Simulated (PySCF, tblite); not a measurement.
# C2H8B2OSi: geometry, infrared bands and NMR shifts

Aim: predict the infrared bands and NMR shifts of C2H8B2OSi (`BC(=C)BO[SiH3]`).

The runs use tblite 0.8.0 and PySCF 2.14.0, with density-fitted response routines of our own; the level of theory stands in each step. All values are computed, except where a source is named. Atoms are numbered from 0 throughout.

**1. The starting structure**

14 atoms, charge 0, multiplicity 1; geometry from: force field or distance geometry start.

Bonds of the start (Å): B0–C1 1.58, C1–C2 1.32, C1–B3 1.57, B3–O4 1.46, O4–Si5 1.72, B0–H6 1.20, B0–H7 1.19, C2–H8 1.10, C2–H9 1.09, B3–H10 1.19, Si5–H11 1.46, Si5–H12 1.45, Si5–H13 1.47.

**2. Optimising the geometry with GFN2-xTB**

What the job is given:

```
{"job": {"kind": "relax", "xc": "GFN2-xTB", "basis": "xTB"}, "charge": 0, "multiplicity": 1}
B     -1.824100    -0.992400     0.417000
C     -1.227600     0.449300     0.143100
C     -1.989700     1.444000    -0.267100
B      0.309000     0.623600     0.401700
O      1.144500     0.820500    -0.779300
Si     2.719100     0.260000    -0.382100
H     -2.745700    -0.954000     1.188900
H     -1.985200    -1.637300    -0.571300
H     -3.049500     1.194400    -0.411100
H     -1.615600     2.446900    -0.458500
H      0.785700     0.212500     1.415200
H      2.769300     0.084800     1.071500
H      3.052800    -0.993900    -1.027200
H      3.656300     1.321100    -0.762900
```

On the command line:

```console
$ OMP_NUM_THREADS=1 python probes_run.py task.json out
```

This one command runs all jobs of the session in turn.

The program printed:

```text
step      E/eV     max force
  0    -452.18050    3.811
  1    -452.56712    2.363
  2    -452.82398    2.834
  3    -452.95591    1.201
  4    -453.06120    0.753
  5    -453.12214    0.790
  6    -453.19089    0.724
  7    -453.24484    0.728
  8    -453.28776    0.670
  9    -453.32661    0.617
 10    -453.37092    0.620
 11    -453.41818    0.557
 12    -453.45616    0.456
 13    -453.47998    0.331
 14    -453.49746    0.355
 15    -453.51422    0.347
 16    -453.52836    0.259
 17    -453.53964    0.308
 18    -453.55065    0.263
 19    -453.55953    0.234
 20    -453.56674    0.206
 21    -453.57481    0.224
 22    -453.58503    0.302
 23    -453.59704    0.284
 24    -453.60836    0.227
 25    -453.61653    0.202
 26    -453.62342    0.205
 27    -453.63130    0.205
 28    -453.63894    0.208
 29    -453.64531    0.199
 30    -453.65073    0.281
 31    -453.65604    0.256
 32    -453.66162    0.171
 33    -453.66399    0.143
 34    -453.66614    0.132
 35    -453.66781    0.117
 36    -453.66963    0.104
 37    -453.67117    0.098
 38    -453.67234    0.086
 39    -453.67328    0.084
 40    -453.67432    0.124
 41    -453.67549    0.128
 42    -453.67668    0.095
 43    -453.67775    0.099
 44    -453.67869    0.077
 45    -453.67955    0.087
 46    -453.68028    0.082
 47    -453.68088    0.081
 48    -453.68144    0.078
 49    -453.68216    0.072
 50    -453.68301    0.076
 51    -453.68377    0.059
 52    -453.68432    0.060
 53    -453.68480    0.060
 54    -453.68541    0.083
 55    -453.68615    0.079
 56    -453.68678    0.053
 57    -453.68715    0.054
 58    -453.68742    0.046
 59    -453.68779    0.070
 60    -453.68840    0.078
 61    -453.68917    0.064
 62    -453.68975    0.055
 63    -453.69010    0.046
 64    -453.69039    0.052
 65    -453.69079    0.050
 66    -453.69123    0.045
 67    -453.69154    0.037
 68    -453.69169    0.038
 69    -453.69183    0.036
 70    -453.69206    0.036
 71    -453.69255    0.061
 72    -453.69305    0.073
 73    -453.69364    0.065
 74    -453.69428    0.065
 75    -453.69509    0.090
 76    -453.69585    0.072
 77    -453.69265    0.267
 78    -453.69680    0.056
 79    -453.69724    0.056
 80    -453.69747    0.219
 81    -453.69897    0.071
 82    -453.69962    0.077
 83    -453.69459    0.371
 84    -453.70137    0.058
 85    -453.70214    0.054
 86    -453.70198    0.194
 87    -453.70353    0.057
 88    -453.70391    0.064
 89    -453.70467    0.079
 90    -453.70529    0.076
 91    -453.70585    0.051
 92    -453.70642    0.058
 93    -453.70693    0.047
 94    -453.70753    0.079
 95    -453.70810    0.057
 96    -453.70846    0.052
 97    -453.70865    0.031
 98    -453.70877    0.027
 99    -453.70887    0.025
100    -453.70895    0.023
101    -453.70902    0.021
102    -453.70908    0.014
103    -453.70912    0.017
104    -453.70916    0.021
105    -453.70923    0.028
106    -453.70932    0.028
107    -453.70944    0.027
108    -453.70956    0.023
109    -453.70969    0.028
110    -453.70983    0.030
111    -453.71006    0.041
112    -453.71046    0.055
113    -453.71114    0.062
114    -453.71206    0.066
115    -453.71315    0.055
116    -453.71394    0.093
117    -453.71280    0.172
118    -453.71466    0.043
119    -453.71492    0.049
120    -453.71564    0.074
121    -453.71606    0.047
122    -453.71692    0.084
123    -453.71782    0.075
124    -453.71809    0.070
125    -453.71842    0.047
126    -453.71857    0.022
127    -453.71870    0.018
128    -453.71873    0.014
129    -453.71878    0.016
130    -453.71890    0.021
131    -453.71894    0.021
132    -453.71900    0.015
133    -453.71903    0.016
134    -453.71907    0.014
135    -453.71909    0.012
136    -453.71911    0.010
137    -453.71913    0.013
138    -453.71916    0.016
139    -453.71921    0.021
140    -453.71929    0.022
141    -453.71944    0.040
142    -453.71970    0.062
143    -453.72021    0.090
144    -453.72107    0.120
145    -453.72236    0.155
146    -453.72559    0.202
147    -453.72789    0.158
148    -453.72595    0.298
149    -453.72973    0.179
150    -453.73197    0.101
151    -453.73313    0.108
152    -453.73451    0.230
153    -453.73741    0.153
154    -453.74038    0.091
155    -453.74388    0.221
156    -453.74786    0.107
157    -453.75221    0.082
158    -453.74697    0.400
159    -453.75483    0.071
160    -453.75579    0.072
161    -453.75689    0.151
162    -453.75797    0.069
163    -453.75850    0.054
164    -453.75917    0.037
165    -453.75945    0.039
166    -453.75962    0.050
167    -453.75973    0.025
168    -453.75980    0.020
169    -453.75983    0.012
170    -453.75985    0.010
171    -453.75986    0.012
172    -453.75991    0.021
173    -453.75996    0.022
174    -453.76003    0.022
175    -453.76009    0.024
176    -453.76016    0.028
177    -453.76026    0.039
178    -453.76039    0.039
179    -453.76053    0.026
180    -453.76068    0.029
181    -453.76083    0.036
182    -453.76092    0.027
183    -453.76097    0.015
184    -453.76100    0.013
185    -453.76102    0.017
186    -453.76105    0.018
187    -453.76109    0.015
188    -453.76114    0.019
189    -453.76121    0.027
190    -453.76132    0.032
191    -453.76152    0.041
192    -453.76187    0.045
193    -453.76247    0.063
194    -453.76330    0.090
195    -453.76416    0.098
196    -453.76486    0.094
197    -453.76505    0.059
198    -453.76543    0.061
199    -453.76568    0.029
200    -453.76582    0.018
201    -453.76594    0.025
202    -453.76602    0.019
203    -453.76606    0.016
204    -453.76610    0.014
205    -453.76613    0.011
206    -453.76614    0.011
207    -453.76615    0.007
```

Along the way: (not every step is listed)

```
step  energy from step 0 (eV)  largest force (eV/Å)
   0                   0.0000                3.8111
   1                  -0.3866                2.3626
   2                  -0.6435                2.8339
   3                  -0.7754                1.2013
   4                  -0.8807                0.7525
   5                  -0.9416                0.7898
   6                  -1.0104                0.7237
   7                  -1.0643                0.7277
   8                  -1.1073                0.6701
  27                  -1.4508                0.2048
  46                  -1.4998                0.0819
  65                  -1.5103                0.0501
  84                  -1.5209                0.0583
 103                  -1.5286                0.0168
 122                  -1.5364                0.0839
 141                  -1.5389                0.0404
 160                  -1.5753                0.0717
 179                  -1.5800                0.0260
 198                  -1.5849                0.0606
 202                  -1.5855                0.0194
 203                  -1.5856                0.0160
 204                  -1.5856                0.0141
 205                  -1.5856                0.0112
 206                  -1.5856                0.0112
 207                  -1.5856                0.0071
```

Close pairs (by a distance rule), those that changed most:

| bond | before (Å) | after (Å) | change (Å) |
| --- | --- | --- | --- |
| B3–O4 | 1.460 | 1.316 | -0.144 |
| O4–Si5 | 1.718 | 1.617 | -0.101 |
| B0–C1 | 1.584 | 1.537 | -0.047 |
| B0–H6 | 1.203 | 1.170 | -0.033 |
| C1–B3 | 1.568 | 1.590 | +0.022 |
| B0–H7 | 1.191 | 1.171 | -0.020 |
| C2–H8 | 1.098 | 1.080 | -0.018 |
| C1–C2 | 1.319 | 1.335 | +0.016 |

The next job starts from the end point, and lists it.

**3. Infrared spectrum with GFN2-xTB**

What the job is given:

```
{"job": {"kind": "ir", "xc": "GFN2-xTB", "basis": "xTB"}, "charge": 0, "multiplicity": 1}
B     -2.157615    -0.919194     0.485824
C     -1.134427     0.179707     0.157682
C     -1.169910     1.072145    -0.833934
B      0.103024     0.241920     1.153636
O      1.323747     0.434233     0.700820
Si     2.403399     0.670552    -0.478835
H     -2.834009    -0.819174     1.435136
H     -2.217907    -1.886122    -0.171552
H     -2.003594     1.146346    -1.516950
H     -0.388761     1.807266    -0.971595
H     -0.047099     0.135527     2.318507
H      3.555412    -0.119151    -0.046203
H      1.915530     0.223610    -1.785485
H      2.651533     2.111888    -0.469218
```

The program printed:

```text
mode    cm-1     km/mol
  1      43.7      0.16
  2      82.3      0.63
  3     109.7      0.30
  4     131.7      2.81
  5     169.7      1.62
  6     236.1      2.31
  7     255.0      3.30
  8     319.4      1.49
  9     466.2     10.43
 10     587.3     29.39
 11     624.9     46.18
 12     631.9     88.55
 13     732.3     25.49
 14     759.9    222.85
 15     765.8     34.59
 16     789.0    190.61
 17     798.5     17.64
 18     823.5    383.35
 19     827.8    245.40
 20     856.5     13.71
 21     914.9     40.73
 22     954.0     20.17
 23    1070.1     16.34
 24    1133.2     67.42
 25    1185.1    132.98
 26    1378.0    628.45
 27    1437.0     10.49
 28    1642.9     13.45
 29    2237.0    356.18
 30    2261.2    356.56
 31    2277.5    103.90
 32    2542.3    181.20
 33    2621.7    119.89
 34    2652.8    130.77
 35    3047.5     46.77
 36    3065.9     50.63
```

The strongest bands and the atoms that carry them (share of the mass-weighted mode):

```
cm⁻¹  km/mol                                 atoms
 760   222.8                    H13 53 %, H11 39 %
 789   190.6          H12 41 %, H13 17 %, H11 12 %
 824   383.4  H11 19 %, H12 16 %, H7 14 %, H6 13 %
 828   245.4  B0 13 %, H7 13 %, H11 11 %, H13 10 %
1378   628.5                      O4 49 %, B3 46 %
2237   356.2                              H12 82 %
2261   356.6                    H13 64 %, H11 31 %
2542   181.2                              H10 92 %
```

**4. Nuclear shieldings: PBE0/pcSseg-1**

Settings changed since step 3:

```diff
@@ -1,2 +1,2 @@
-{"job": {"kind": "ir", "xc": "GFN2-xTB", "basis": "xTB"}, "charge": 0, "multiplicity": 1}
+{"job": {"kind": "nmr", "xc": "PBE0", "basis": "pcSseg-1"}, "charge": 0, "multiplicity": 1}
 B     -2.157615    -0.919194     0.485824
```

Level: GIAO PBE0/pcSseg-1 NMR shielding, non-relativistic, gas phase.

The program printed:

```text
coarse grid: 12016 points
cycle   1  E = -494.9023094767  dE =  5.292e-01  |g| = 6.988e-01  |ddm| = 3.226e+00
cycle   2  E = -494.7620050509  dE =  1.403e-01  |g| = 1.108e+00  |ddm| = 1.344e+00
cycle   3  E = -494.9932651400  dE = -2.313e-01  |g| = 1.063e-01  |ddm| = 9.276e-01
cycle   4  E = -494.9955164218  dE = -2.251e-03  |g| = 3.972e-02  |ddm| = 1.247e-01
cycle   5  E = -494.9959269665  dE = -4.105e-04  |g| = 7.012e-03  |ddm| = 4.130e-02
cycle   6  E = -494.9959403285  dE = -1.336e-05  |g| = 1.306e-03  |ddm| = 9.039e-03
cycle   7  E = -494.9959406851  dE = -3.567e-07  |g| = 6.732e-04  |ddm| = 1.810e-03
final grid: 110944 points
cycle   8  E = -495.0396238188  dE = -3.323e-05  |g| = 8.462e-03  |ddm| = 2.270e-02
cycle   9  E = -495.0396074068  dE =  1.641e-05  |g| = 1.273e-02  |ddm| = 1.568e-02
cycle  10  E = -495.0396390999  dE = -3.169e-05  |g| = 1.160e-03  |ddm| = 9.001e-03
cycle  11  E = -495.0396394052  dE = -3.053e-07  |g| = 2.424e-04  |ddm| = 1.226e-03
cycle  12  E = -495.0396394185  dE = -1.334e-08  |g| = 7.808e-05  |ddm| = 2.700e-04
cycle  13  E = -495.0396394198  dE = -1.325e-09  |g| = 4.352e-05  |ddm| = 1.044e-04
cycle  14  E = -495.0396394203  dE = -4.904e-10  |g| = 7.163e-06  |ddm| = 3.664e-05
converged SCF energy = -495.0396394203

GIAO shielding tensors (ppm)
atom      isotropic    diamagn.    paramagn.     s11        s22        s33       span
  0 B       13.473     192.985    -179.513    -59.348    -30.076    129.842    189.190
  1 C        2.999     265.913    -262.914    -85.256    -28.517    122.769    208.025
  2 C       61.110     254.913    -193.803    -33.288     42.872    173.747    207.035
  3 B       59.271     194.544    -135.273     19.117     52.366    106.331     87.214
  4 O      177.735     396.369    -218.634     21.701    118.844    392.660    370.959
  5 Si     394.893     879.820    -484.927    357.762    367.707    459.209    101.447
  6 H       23.301      29.673      -6.372     15.746     25.951     28.206     12.460
  7 H       23.501      29.998      -6.497     15.647     26.914     27.942     12.295
  8 H       26.154      30.903      -4.750     24.702     25.797     27.963      3.261
  9 H       26.049      33.601      -7.553     23.348     26.255     28.542      5.194
 10 H       26.134      30.275      -4.141     24.613     26.582     27.207      2.595
 11 H       26.434      28.674      -2.240     23.018     25.094     31.190      8.171
 12 H       26.249      30.574      -4.325     23.156     25.727     29.865      6.710
 13 H       26.430      29.064      -2.634     23.577     24.807     30.906      7.329
```

Wall time 30 s (1 thread of Arm Neoverse N1, shared host); peak memory 0.71 GiB.

The references, computed at this level on geometries of the same kind, shield at (ppm): 1H TMS 31.72, 13C TMS 186.9, 29Si TMS 349.2, 17O H2O 336.1, 11B BF3·OEt2 100.1. Their shielding less the atom's gives the shift. The references are single molecules in the gas phase, so shifts against H2O, NH3, PH3, H3PO4 or CFCl3 are not on the usual liquid scales and can be off by tens of ppm. Atoms listed in one row are averaged.

```
        atoms                         environment  σ (ppm)  δ (ppm)  δ scaled to CDCl3
           C1     fully substituted alkene carbon      3.0    183.9              177.6
           C2                terminal =CH2 carbon     61.1    125.8              120.9
       H6, H7     hydrogen on a boron bonded to C    23.40     8.32                  –
           H9  hydrogen on a terminal =CH2 carbon    26.05     5.67               5.45
          H10  hydrogen on a boron bonded to C, O    26.13     5.58                  –
           H8  hydrogen on a terminal =CH2 carbon    26.15     5.56               5.35
H11, H12, H13   hydrogen on a silicon bonded to O    26.37     5.35                  –
           B0              boron bonded to C, 2 H     13.5     86.6                  –
           B3             boron bonded to C, O, H     59.3     40.8                  –
           O4              oxygen bonded to B, Si    177.7    158.3                  –
          Si5            silicon bonded to O, 3 H    394.9    -45.7                  –
```

The scaled column applies a straight-line fit of computed shieldings to shifts measured in CDCl3 (root-mean-square error 0.16 ppm for H, 1.9 ppm for C).

The run also stored atomic charges by several schemes (e):

```csv
atoms,Mulliken,IAO,Hirshfeld,ESP fit
B0,0.24,0.07,0.16,0.48
C1,-0.57,-0.26,-0.13,-0.21
C2,-0.14,-0.26,-0.08,-0.49
B3,0.48,0.28,0.20,0.51
O4,-0.56,-0.60,-0.23,-0.42
Si5,0.67,0.88,0.41,0.56
```

Mayer bond orders: B0–C1 1.02, C1–C2 1.92, C1–B3 0.89, B3–O4 1.22, O4–Si5 0.89.

**5. Summary of results**

| quantity | value |
| --- | --- |
| strongest single infrared mode (GFN2-xTB) | 1378 cm⁻¹, 628 km/mol |
| zero-point energy (GFN2-xTB) | 57.8 kcal/mol |
| 13C shifts against TMS (PBE0/pcSseg-1) | 183.9, 125.8 ppm |
| 1H shifts against TMS (PBE0/pcSseg-1, means over atoms taken as alike) | 8.32, 5.67, 5.58, 5.56, 5.35 ppm |
| 11B shifts against BF3·OEt2 (PBE0/pcSseg-1) | 86.6, 40.8 ppm |
| 17O shifts against H2O (PBE0/pcSseg-1) | 158.3 ppm |
| 29Si shifts against TMS (PBE0/pcSseg-1) | -45.7 ppm |

What this shows: Over 207 steps the energy fell by 1.586 eV; of the close pairs, B3–O4 changed most, 1.460 to 1.316 Å. No mode is imaginary among the 36: a minimum at this level. The strongest single mode, at 1378 cm⁻¹, moves mainly O4 and B3. GFN2-xTB is a fitted tight-binding method: band positions and strengths are rough. Its intensities can rank the bands wrongly. At PBE0/pcSseg-1: The largest span, 371 ppm, is at O4, where the paramagnetic term is -219 ppm.
